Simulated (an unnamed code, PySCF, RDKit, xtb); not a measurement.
# Which structure has the formula C2H3GeN?, part 2 of 2

Given the formula C2H3GeN and nothing else, which arrangement of the atoms is the most stable in the gas at 298.15 K, and what are its properties?

xtb, the unnamed code and PySCF; isolated molecules. The steps go on from the part before.

### Step 11. c219a at CCSD(T)/def2-TZVP

File input.yaml:

```yaml
crystal:
  periodic: [false, false, false]
  atoms:
    - {symbol: C, position_ang: [0.845930, 0.554016, 2.750387]}
    - {symbol: C, position_ang: [0.799545, 1.653487, 1.946897]}
    - {symbol: Ge, position_ang: [-0.967416, 1.037424, 2.226933]}
    - {symbol: "N", position_ang: [1.775345, -0.175596, 3.368848]}
    - {symbol: H, position_ang: [2.762173, 0.047391, 3.300395]}
    - {symbol: H, position_ang: [1.518091, -0.977065, 3.927049]}
    - {symbol: H, position_ang: [1.536594, 2.339682, 1.518131]}
basis:
  gaussian:
    orbitals: def2-TZVP
magnetization:
  spin_polarized: false
  initial_magnetization: 0
correlation:
  method: ccsd_t
  frozen_orbitals: {"N": 1, Ge: 9, H: 0, C: 1}
```

Command:

```sh
dft run input.yaml --threads 2 --pin off --max-ram 4350MiB --events-out events.jsonl --progress --plain --runs-dir runs
```

The log of the run (excerpt; [...] marks lines left out):

```text
Warning: RAYON_NUM_THREADS=2 ignored (pool sized by the plan → 2); use --threads N
Functional definition: HF
  name "HF"
[...]
1067 factors; integrals over basis functions are off by at most 1.1e-3 eV
[...]
mean field -60063.26635582 eV, -2207.2843262322 hartree, gradient 1.5e-6 eV, S^2 0.000000; 0 other end points of the search recorded, 0 dependent functions left out
12 core orbitals not correlated: weight in the atoms' cores, before any rotation towards them, 1.000 or more for the frozen orbitals, at most 0.000 for the correlated occupied ones
reference -60063.26635582 eV, -2207.2843262322 hartree; 15, 15 occupied and 132, 132 virtual orbitals, 1067 factors
second order -20.21305945 eV of doubles, -0.00000000 eV of singles
cycle   1  -19.78826360 eV  change    4.2e-1 eV  update   1.1e-1
[...]
cycle  10  -20.49038256 eV  change    1.1e-5 eV  update   1.4e-5
perturbative correction -1.02689644 eV, -0.0377377482 hartree
Total energy: -60084.78363482 eV, -2208.0750716505 hartree
```

Wall time 33 s (2 threads of Arm Neoverse V2, shared host); peak memory 1.3 GiB.

For c364 the log finds that unrestricted Hartree-Fock orbitals lie lower, a sign to watch the closed-shell reference there.

### Step 12. Putting it together

Energies in kcal/mol from c364; G adds the thermal terms to the CCSD(T)/def2-TZVP energy. The columns left of the relaxed level are at the tight-binding geometries.

| label | SMILES | spin | GFN2-xTB | HF/STO-3G | r2SCAN-D4/def2-SVP | PBE0-D3(BJ)/def2-SVP | HF/def2-TZVP | MP2/def2-TZVP | CCSD(T)/def2-TZVP | G | share at equilibrium | T1 |
| --- | --- | --- | --- | --- | --- | --- | --- | --- | --- | --- | --- | --- |
| c364 | [CH3][Ge][C][N] ‡ | singlet | 0.0 | 0.0 | 0.0 | 0.0 | 0.0 | 0.0 | 0.0 | 0.0 | 100.0 % | 0.013 |
| c960a | [CH]1[CH2][Ge][N]1 ‡ | singlet | -9.5 | 36.7 | 8.5 | 8.0 | 24.5 | 14.6 | 15.7 | 18.8 | < 0.1 % | 0.018 |
| c550a | [CH]1[CH][Ge][NH]1 ‡ | singlet | -8.4 | 38.6 | 8.0 | 6.4 | 23.7 | 14.7 | 16.3 | 19.8 | < 0.1 % | 0.016 |
| c219a | [NH2][C]1[CH][Ge]1 ‡ | singlet | 10.1 | 40.0 | 3.3 | 2.3 | 22.2 | 14.9 | 17.8 | 21.6 | < 0.1 % | 0.014 |

‡ marks the bonded skeleton alone, with all bonds drawn single: no Lewis structure was assigned that passes a check against the bond lengths.

Lowest found: c364, `[CH3][Ge][C][N]` ‡, a singlet of point group Cs. Bond lengths: C1–Ge3 1.983 Å, C2–Ge3 1.982 Å, C1–N4 1.164 Å, C2–H5 1.104 Å, C2–H6 1.103 Å, C2–H7 1.099 Å. Angles: C1–Ge3–C2 93.7°, Ge3–C1–N4 174.8°, Ge3–C2–H5 109.7°, Ge3–C2–H6 109.9°, Ge3–C2–H7 111.6°, H5–C2–H6 106.4°, H5–C2–H7 109.5°, H6–C2–H7 109.6°.

```xyz
7

C     1.9355   -0.1743   -0.4876
C    -0.7423   -0.0759    0.6030
Ge    1.0651    0.5242    1.1513
N     2.5384   -0.5464   -1.4113
H    -0.7405   -1.1683    0.4463
H    -1.0103    0.3782   -0.3663
H    -1.5002    0.1860    1.3544
```

‡ marks the bonded skeleton alone, with all bonds drawn single: no Lewis structure was assigned that passes a check against the bond lengths.

### Step 13. Density, orbitals and dipole (PBE0/def2-TZVPD)

File input.yaml:

```yaml
crystal:
  periodic: [false, false, false]
  atoms:
    - {symbol: C, position_ang: [1.935533, -0.174346, -0.487604]}
    - {symbol: C, position_ang: [-0.742347, -0.075873, 0.603020]}
    - {symbol: Ge, position_ang: [1.065050, 0.524214, 1.151314]}
    - {symbol: N, position_ang: [2.538429, -0.546377, -1.411284]}
    - {symbol: H, position_ang: [-0.740482, -1.168307, 0.446312]}
    - {symbol: H, position_ang: [-1.010324, 0.378220, -0.366331]}
    - {symbol: H, position_ang: [-1.500239, 0.185998, 1.354372]}
basis:
  gaussian: {orbitals: def2-TZVPD}
total_charge: 0
hamiltonian: {xc: pbe0}
output: {forces: true, orbitals: {seedname: orbitals}}
```

Command:

```sh
dft run input.yaml --threads 2 --pin off --max-ram 4350MiB --events-out events.jsonl --progress --plain --runs-dir runs
```

The log of the run (excerpt; [...] marks lines left out):

```text
Warning: RAYON_NUM_THREADS=2 ignored (pool sized by the plan → 2); use --threads N
Functional definition: PBE0
  name "PBE0"
[...]
1106 factors; their error is unknown
[...]
mean field -60119.68140603 eV, -2209.3575410880 hartree, gradient 2.2e-5 eV, S^2 0.000000; 0 other end points of the search recorded, 0 dependent functions left out
[...]
reference -60119.68144083 eV, -2209.3575423668 hartree; 27, 27 occupied and 165, 165 virtual orbitals, 1106 factors
[...]
Atom 2 at     1.065050     0.524214     1.151314 Å, force    -0.038360    -0.009039    -0.004922 eV/Å
Atom 3 at     2.538429    -0.546377    -1.411284 Å, force    -0.465626     0.291878     0.723831 eV/Å
Atom 4 at    -0.740482    -1.168307     0.446312 Å, force     0.004374     0.275429     0.045123 eV/Å
Atom 5 at    -1.010324     0.378220    -0.366331 Å, force     0.071535    -0.107940     0.247659 eV/Å
Atom 6 at    -1.500239     0.185998     1.354372 Å, force     0.210160    -0.067219    -0.199350 eV/Å
Dipole moment:    -0.591060     0.195660     0.577347 e Å
```

Run time: 3.9 s. Hardware: 2 threads of Arm Neoverse V2, shared host.

### Step 14. Frequencies after a tight-binding relaxation (GFN2-xTB)

File start.xyz:

```xyz
7
c364
C      1.935533    -0.174346    -0.487604
C     -0.742347    -0.075873     0.603020
Ge     1.065050     0.524214     1.151314
N      2.538429    -0.546377    -1.411284
H     -0.740482    -1.168307     0.446312
H     -1.010324     0.378220    -0.366331
H     -1.500239     0.185998     1.354372
```

Command:

```sh
xtb start.xyz --gfn 2 --ohess tight
```

The log of the run (excerpt; [...] marks lines left out):

```text
[...]
         ::                     SUMMARY                     ::
         :::::::::::::::::::::::::::::::::::::::::::::::::::::
         :: total energy             -10.596427010802 Eh    ::
         :: gradient norm              0.000417934126 Eh/a0 ::
         :: HOMO-LUMO gap              2.444812099414 eV    ::
         ::.................................................::
         :: SCC energy               -10.754954638624 Eh    ::
         :: -> isotropic ES           -0.001265057116 Eh    ::
         :: -> anisotropic ES          0.003580636311 Eh    ::
         :: -> anisotropic XC          0.017176452956 Eh    ::
         :: -> dispersion             -0.003653359410 Eh    ::
         :: repulsion energy           0.158527627822 Eh    ::
         :: add. restraining           0.000000000000 Eh    ::
         :: total charge              -0.000000000000 e     ::
         :::::::::::::::::::::::::::::::::::::::::::::::::::::
[...]
          | TOTAL ENERGY              -10.596427010802 Eh   |
          | TOTAL ENTHALPY            -10.547608240633 Eh   |
          | TOTAL FREE ENERGY         -10.584643746248 Eh   |
          | GRADIENT NORM               0.000417918210 Eh/α |
[...]
```

### Step 15. Electronic excitations (TD-B3LYP/def2-SVPD)

An in-house driver calls PySCF's response routines at TD-B3LYP/def2-SVPD; it has no typed input.

The log of the run:

```text
coarse grid: 30312 points
cycle   1  E = -2209.3447271768  dE = -4.514e-01  |g| = 6.064e-01  |ddm| = 3.189e+00
cycle   2  E = -2209.1172228537  dE =  2.275e-01  |g| = 1.133e+00  |ddm| = 1.834e+00
cycle   3  E = -2209.4055665550  dE = -2.883e-01  |g| = 3.049e-01  |ddm| = 1.298e+00
cycle   4  E = -2209.4253891203  dE = -1.982e-02  |g| = 3.404e-02  |ddm| = 2.574e-01
cycle   5  E = -2209.4256547629  dE = -2.656e-04  |g| = 1.233e-02  |ddm| = 5.405e-02
cycle   6  E = -2209.4256961729  dE = -4.141e-05  |g| = 2.087e-03  |ddm| = 1.407e-02
cycle   7  E = -2209.4256971941  dE = -1.021e-06  |g| = 6.012e-04  |ddm| = 3.187e-03
final grid: 62568 points
cycle   8  E = -2209.4256767318  dE =  5.895e-08  |g| = 7.884e-04  |ddm| = 2.455e-03
cycle   9  E = -2209.4256764535  dE =  2.783e-07  |g| = 1.332e-03  |ddm| = 2.094e-03
cycle  10  E = -2209.4256768721  dE = -4.186e-07  |g| = 3.663e-04  |ddm| = 1.306e-03
cycle  11  E = -2209.4256769039  dE = -3.174e-08  |g| = 2.651e-05  |ddm| = 3.507e-04
cycle  12  E = -2209.4256769041  dE = -2.042e-10  |g| = 5.468e-06  |ddm| = 3.157e-05
converged SCF energy = -2209.4256769041

Static polarisability (au): isotropic 61.184, principal 46.192 60.443 76.917

Singlet excitations
state   eV       nm        f      main configurations
  1   2.6175    473.7   0.01369   H->L 0.99
  2   4.4436    279.0   0.00589   H-1->L 0.98
  3   4.8960    253.2   0.00063   H-3->L 0.98
  4   5.1382    241.3   0.02857   H-2->L 0.92
  5   6.0810    203.9   0.21711   H->L+1 0.90
  6   6.2355    198.8   0.00115   H-4->L 0.96
  7   6.8460    181.1   0.00995   H->L+3 0.91
  8   6.8624    180.7   0.09441   H->L+2 0.77, H-5->L 0.14

Triplet excitations (Tamm-Dancoff, eV): 1.6738 4.0978 4.2759
```

The roots found:

```csv
excited state,energy (eV),strength
1,2.618,0.0137
2,4.444,0.0059
3,4.896,0.0006
4,5.138,0.0286
5,6.081,0.2171
6,6.236,0.0011
7,6.846,0.0100
8,6.862,0.0944
```

### Step 16. NMR shieldings (GIAO PBE0/pcSseg-1)

An in-house driver calls PySCF's response routines at GIAO PBE0/pcSseg-1; it has no typed input.

The log of the run:

```text
coarse grid: 30312 points
cycle   1  E = -2208.9760933919  dE = -5.100e-01  |g| = 9.290e-01  |ddm| = 2.552e+00
cycle   2  E = -2208.7887122799  dE =  1.874e-01  |g| = 1.252e+00  |ddm| = 1.367e+00
cycle   3  E = -2209.0306389459  dE = -2.419e-01  |g| = 4.377e-01  |ddm| = 9.828e-01
cycle   4  E = -2209.0708948511  dE = -4.026e-02  |g| = 8.296e-02  |ddm| = 2.501e-01
cycle   5  E = -2209.0721265715  dE = -1.232e-03  |g| = 1.354e-02  |ddm| = 7.607e-02
cycle   6  E = -2209.0721756962  dE = -4.912e-05  |g| = 4.533e-03  |ddm| = 1.458e-02
cycle   7  E = -2209.0721797345  dE = -4.038e-06  |g| = 9.982e-04  |ddm| = 3.835e-03
final grid: 62568 points
cycle   8  E = -2209.0721727595  dE =  1.808e-07  |g| = 1.341e-03  |ddm| = 2.137e-03
cycle   9  E = -2209.0721718970  dE =  8.625e-07  |g| = 2.379e-03  |ddm| = 2.614e-03
cycle  10  E = -2209.0721731389  dE = -1.242e-06  |g| = 5.541e-04  |ddm| = 1.584e-03
cycle  11  E = -2209.0721732106  dE = -7.163e-08  |g| = 3.280e-05  |ddm| = 3.785e-04
cycle  12  E = -2209.0721732108  dE = -2.933e-10  |g| = 7.130e-06  |ddm| = 3.727e-05
converged SCF energy = -2209.0721732108

GIAO shielding tensors (ppm)
atom      isotropic    diamagn.    paramagn.     s11        s22        s33       span
  0 C       42.157     262.500    -220.344    -85.364    -80.360    292.195    377.559
  1 C      136.539     252.582    -116.043     52.993    176.997    179.627    126.634
  2 Ge     -12.612    2751.426   -2764.038  -2615.872   1082.377   1495.661   4111.533
  3 N     -150.210     337.125    -487.335   -282.599   -256.319     88.289    370.887
  4 H       29.925      29.878       0.046     25.655     28.857     35.262      9.607
  5 H       29.886      30.331      -0.446     25.631     28.809     35.217      9.586
  6 H       27.688      29.300      -1.612     26.334     27.914     28.817      2.483
```

Isotropic shieldings (absolute, not shifts):

```
atoms  shielding (ppm)
   C1             42.2
   C2            136.5
  Ge3            -12.6
   N4           -150.2
   H5            29.92
   H6            29.89
   H7            27.69
```

### Step 17. The cation at the same geometry (PBE0/def2-TZVPD)

File input.yaml:

```yaml
crystal:
  periodic: [false, false, false]
  atoms:
    - {symbol: C, position_ang: [1.935533, -0.174346, -0.487604]}
    - {symbol: C, position_ang: [-0.742347, -0.075873, 0.603020]}
    - {symbol: Ge, position_ang: [1.065050, 0.524214, 1.151314]}
    - {symbol: "N", position_ang: [2.538429, -0.546377, -1.411284]}
    - {symbol: H, position_ang: [-0.740482, -1.168307, 0.446312]}
    - {symbol: H, position_ang: [-1.010324, 0.378220, -0.366331]}
    - {symbol: H, position_ang: [-1.500239, 0.185998, 1.354372]}
basis:
  gaussian: {orbitals: def2-TZVPD}
total_charge: 1
magnetization: {spin_polarized: true, initial_magnetization: 1}
hamiltonian: {xc: {name: PBE0}}
```

Command:

```sh
dft run input.yaml --threads 2 --pin off --max-ram 4350MiB --events-out events.jsonl --progress --plain --runs-dir runs
```

The log of the run (excerpt; [...] marks lines left out):

```text
Warning: RAYON_NUM_THREADS=2 ignored (pool sized by the plan → 2); use --threads N
Functional definition: PBE0
  name "PBE0"
[...]
1106 factors; their error is unknown
[...]
mean field -60110.17236401 eV, -2209.0080902390 hartree, gradient 2.0e-5 eV, S^2 0.758311; 0 other end points of the search recorded, 0 dependent functions left out
reference -60110.17239230 eV, -2209.0080912787 hartree; 27, 26 occupied and 165, 166 virtual orbitals, 1106 factors
Total energy: -60110.17239230 eV, -2209.0080912787 hartree
```

It took 6.9 s on 2 threads of Arm Neoverse V2, shared host; peak memory 0.54 GiB.

Difference from the parent: 9.51 eV.

### Step 18. The anion at the same geometry (PBE0/def2-TZVPD)

Edit input.yaml of step 17 so:

```diff
@@ -12,4 +12,5 @@
   gaussian: {orbitals: def2-TZVPD}
-total_charge: 1
+total_charge: -1
 magnetization: {spin_polarized: true, initial_magnetization: 1}
 hamiltonian: {xc: {name: PBE0}}
+scf: {lower_state_search: off}
```

Command:

```sh
dft run input.yaml --threads 2 --pin off --max-ram 4350MiB --events-out events.jsonl --progress --plain --runs-dir runs
```

The log of the run (excerpt; [...] marks lines left out):

```text
Warning: RAYON_NUM_THREADS=2 ignored (pool sized by the plan → 2); use --threads N
Functional definition: PBE0
  name "PBE0"
[...]
1106 factors; their error is unknown
[...]
mean field -60121.25675802 eV, -2209.4154342058 hartree, gradient 7.7e-6 eV, S^2 0.757498; 0 other end points of the search recorded, 0 dependent functions left out
reference -60121.25679423 eV, -2209.4154355365 hartree; 28, 27 occupied and 164, 165 virtual orbitals, 1106 factors
Total energy: -60121.25679423 eV, -2209.4154355365 hartree
Checks for a lower state left out: stability, starts, cluster_reference, orbital_swaps, neighbouring_geometries, increment
```

Run time: 3.9 s. Hardware: 2 threads of Arm Neoverse V2, shared host.

Parent less the species with the added electron: 1.58 eV.

### Step 19. The triplet at the same geometry (PBE0/def2-TZVPD)

File input.yaml:

```yaml
basis:
  gaussian:
    orbitals: def2-TZVPD
crystal:
  periodic: [false, false, false]
  atoms:
    - {symbol: C, position_ang: [1.935533, -0.174346, -0.487604]}
    - {symbol: C, position_ang: [-0.742347, -0.075873, 0.603020]}
    - {symbol: Ge, position_ang: [1.065050, 0.524214, 1.151314]}
    - {symbol: N, position_ang: [2.538429, -0.546377, -1.411284]}
    - {symbol: H, position_ang: [-0.740482, -1.168307, 0.446312]}
    - {symbol: H, position_ang: [-1.010324, 0.378220, -0.366331]}
    - {symbol: H, position_ang: [-1.500239, 0.185998, 1.354372]}
magnetization:
  spin_polarized: true
  initial_magnetization: 2
hamiltonian:
  xc: {name: PBE0}
```

Command:

```sh
dft run input.yaml --threads 2 --pin off --max-ram 4350MiB --events-out events.jsonl --progress --plain --runs-dir runs
```

The log of the run (excerpt; [...] marks lines left out):

```text
Warning: RAYON_NUM_THREADS=2 ignored (pool sized by the plan → 2); use --threads N
Functional definition: PBE0
  name "PBE0"
[...]
1106 factors; their error is unknown
[...]
mean field -60118.05205931 eV, -2209.2976637005 hartree, gradient 4.7e-5 eV, S^2 2.006959; 0 other end points of the search recorded, 0 dependent functions left out
reference -60118.05209271 eV, -2209.2976649279 hartree; 28, 26 occupied and 164, 166 virtual orbitals, 1106 factors
Total energy: -60118.05209271 eV, -2209.2976649279 hartree
```

It took 6.3 s on 2 threads of Arm Neoverse V2, shared host; peak memory 0.55 GiB.

It lies 1.63 eV above the singlet.

### Step 20. Stability of the closed-shell solution (PBE0/def2-SVP)

File input.xyz:

```xyz
7

C      1.935533    -0.174346    -0.487604
C     -0.742347    -0.075873     0.603020
Ge     1.065050     0.524214     1.151314
N      2.538429    -0.546377    -1.411284
H     -0.740482    -1.168307     0.446312
H     -1.010324     0.378220    -0.366331
H     -1.500239     0.185998     1.354372
```

File run.py:

```python
from pyscf import gto, dft

mol = gto.Mole()
mol.atom = 'input.xyz'
mol.basis = 'def2-svp'
mol.verbose = 3
mol.spin = 0
mol.max_memory = 3100
mol.build()

calc0 = dft.RKS(mol)
calc0.xc = 'pbe0'
calc0 = calc0.density_fit(auxbasis='def2-universal-jkfit')
calc0.grids.level = 3
calc0.max_cycle = 100
calc0.kernel()
if not calc0.converged:
    calc0 = calc0.newton().run(calc0.mo_coeff, calc0.mo_occ)

etot = calc0.e_tot
print(f'total energy: {etot:.8f} hartree')
mo_i, mo_e, stable_i, stable_e = calc0.stability(internal=True, external=True, return_status=True)
print('stable: internal', stable_i, 'external', stable_e)
```

Command:

```sh
OMP_NUM_THREADS=2 python run.py
```

The log of the run:

```text
converged SCF energy = -2208.94464956156
total energy: -2208.94464956 hartree
<class 'pyscf.df.df_jk.DFRKS'> wavefunction is stable in the internal stability analysis
<class 'pyscf.df.df_jk.DFRKS'> wavefunction is stable in the real -> complex stability analysis
<class 'pyscf.df.df_jk.DFRKS'> wavefunction is stable in the RHF/RKS -> UHF/UKS stability analysis
stable: internal True external True
```

### Step 21. What came out

This closing draws on all 2 parts.

```
                                                       quantity                                                                                value
                                         lowest structure found                                                       [CH3][Ge][C][N] ‡, singlet, Cs
                                                  next finalist                             [CH]1[CH2][Ge][N]1 ‡, singlet, 18.8 kcal/mol higher in G
                      share at equilibrium, among the finalists                                                                              100.0 %
                                                         funnel  39 starts, 29 minima at GFN2-xTB, 15 screening runs, 3 rescued, 6 relaxed, 4 ranked
harmonic wavenumbers, lowest and highest (PBE0-D3(BJ)/def2-SVP)                                                                    101 and 3183 cm⁻¹
                            rotational constants, same geometry                                                         0.3282, 0.1071, 0.08198 cm⁻¹
                                dipole moment (PBE0/def2-TZVPD)                                                                               4.08 D
                                  HOMO energy (PBE0/def2-TZVPD)                                                                             -7.41 eV
                                  LUMO energy (PBE0/def2-TZVPD)                                                                             -3.43 eV
                                HOMO–LUMO gap (PBE0/def2-TZVPD)                                                                              3.98 eV
                         lowest excitation (TD-B3LYP/def2-SVPD)                                                                  2.62 eV (f = 0.014)
                   strongest of the states computed, same level                                                                  6.08 eV (f = 0.217)
            lowest triplet excitation, same level, Tamm-Dancoff                                                                              1.67 eV
                                     vertical ionisation energy                                                                              9.51 eV
                                     vertical electron affinity                                                                              1.58 eV
                                  vertical triplet less singlet                                                                             +1.63 eV
```

**Reading.** The lowest structure found is `[CH3][Ge][C][N]` ‡. It came from a random start; the drawn patterns missed it. Among the finalists first place is clear (18.8 kcal/mol); structures outside the list aren't covered. HF/STO-3G, r2SCAN-D4/def2-SVP, PBE0-D3(BJ)/def2-SVP, HF/def2-TZVP and MP2/def2-TZVP already put its bonding pattern lowest among the structures in one piece; GFN2-xTB favours the singlet [CH2][C][N][GeH] ‡ (c297a, not a finalist). Lowest found is not proven lowest: the search is finite, and each finalist counts with one conformer. Patterns outside the rules of the enumeration were met only by chance.

‡ marks the bonded skeleton alone, with all bonds drawn single: no Lewis structure was assigned that passes a check against the bond lengths.
